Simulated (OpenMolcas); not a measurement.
**SnGeH6 (SMILES [GeH3][SnH3]) at UHF/ANO-R1 (sfX2C, RICD fitting, scramble 0.25)**

Wanted: an energy scan of SnGeH6. 

The calculation is run with OpenMolcas 26.06.

1 further run of the same task is left out (set aside as unsound or not needed). Runs told in other sessions of the task aren't counted.

## 1. The molecule

The species is SnGeH6 (8 atoms), meant as a singlet with charge 0. SMILES: `[GeH3][SnH3]`. The shape is that of a PBE0-D4/def2-TZVP optimisation.

Bond lengths: Ge1–Sn2 2.595 Å, Ge1–H3 1.538 Å, Ge1–H4 1.538 Å, Ge1–H5 1.538 Å, Sn2–H6 1.707 Å, Sn2–H7 1.707 Å, Sn2–H8 1.707 Å. Some angles: Ge1–Sn2–H6 110.4°, Ge1–Sn2–H7 110.5°, Ge1–Sn2–H8 110.4°, Sn2–Ge1–H3 110.4°, Sn2–Ge1–H4 110.4°, Sn2–Ge1–H5 110.4°, H6–Sn2–H7 108.5°, H6–Sn2–H8 108.5°, H7–Sn2–H8 108.5°, H3–Ge1–H4 108.5°.

## 2. An energy scan at UHF/ANO-R1 (sfX2C, RICD fitting, scramble 0.25)

point1.xyz

```xyz
8
R = 4.613
Ge     1.399457    -1.757349    -1.844959
Sn     2.905057    -2.333449     0.188641
H     -1.830800     1.307300    -0.639500
H      0.700157    -3.021749    -2.370659
H      2.241057    -1.156649    -2.982959
H      1.965957    -2.975949     1.461541
H      4.084557    -3.487349    -0.249859
H      3.701457    -0.934049     0.756441
```

mol.inp

```
&GATEWAY
 COORD=point1.xyz
 BASIS=ANO-R1
 GROUP=NoSym
 RICD

&SEWARD

&SCF
 UHF
 SCRAMBLE=0.25
 PRORBITALS=0
>>> ForEach K in (1, 2, 3, 4, 5, 6, 7, 8, 9)

&GATEWAY
 COORD=$CurrDir/point$K.xyz
 BASIS=ANO-R1
 GROUP=NoSym
 RICD

&SEWARD

&SCF
 UHF
 PRORBITALS=0
 FILEORB=$Project.UhfOrb
>>> EndDo
```

Run with:

```
$ export MOLCAS_MEM=1860
$ pymolcas mol.inp > mol.log
```

The program printed:

```text
--- Start Module: gateway ---
[...]
--- Stop Module: gateway /rc=_RC_ALL_IS_WELL_ ---
[...]
      Basis functions          112
[...]
       Convergence after  20 Iterations
[...]
::    Total SCF energy                              -8274.3318101013
[...]
--- Start Module: seward ---
[...]
--- Stop Module: seward /rc=_RC_ALL_IS_WELL_ ---
[...]
--- Start Module: scf ---
[...]
       Convergence after   9 Iterations
[...]
::    Total SCF energy                              -8274.4314628232
[...]
      Total spin, S                                    -0.0000000000
[...]
      Total electronic charge=   88.000000
      Total            charge=   -0.000000
[...]
      Dipole Moment (debye):
      Origin of the operator (angstrom)=    0.0654    0.0328    0.2501
                   X= -3.6239E-01               Y=  2.4022E-01               Z= -1.8261E-01           Total=  4.7157E-01
      Quadrupole Moment (debye*angstrom):
[...]
--- Stop Module: scf /rc=_RC_ALL_IS_WELL_ ---
[...]
```

Run time: 4 min. Hardware: 1 thread of Arm Neoverse V1, shared host; peak memory 0.29 GiB.

The scan, from its lowest point:

```tsv
H3–Ge1 (Å)	energy (kJ/mol)
4.613	282.8
3.690	280.4
3.075	272.8
2.614	249.0
2.230	184.6
1.922	83.4
1.691	19.5
1.538	0.0
1.384	21.1
```

## 3. Results

At UHF/ANO-R1 (sfX2C, RICD fitting, scramble 0.25):

| quantity | value |
| --- | --- |
| lowest energy of the scan | -8274.43951 Eh |
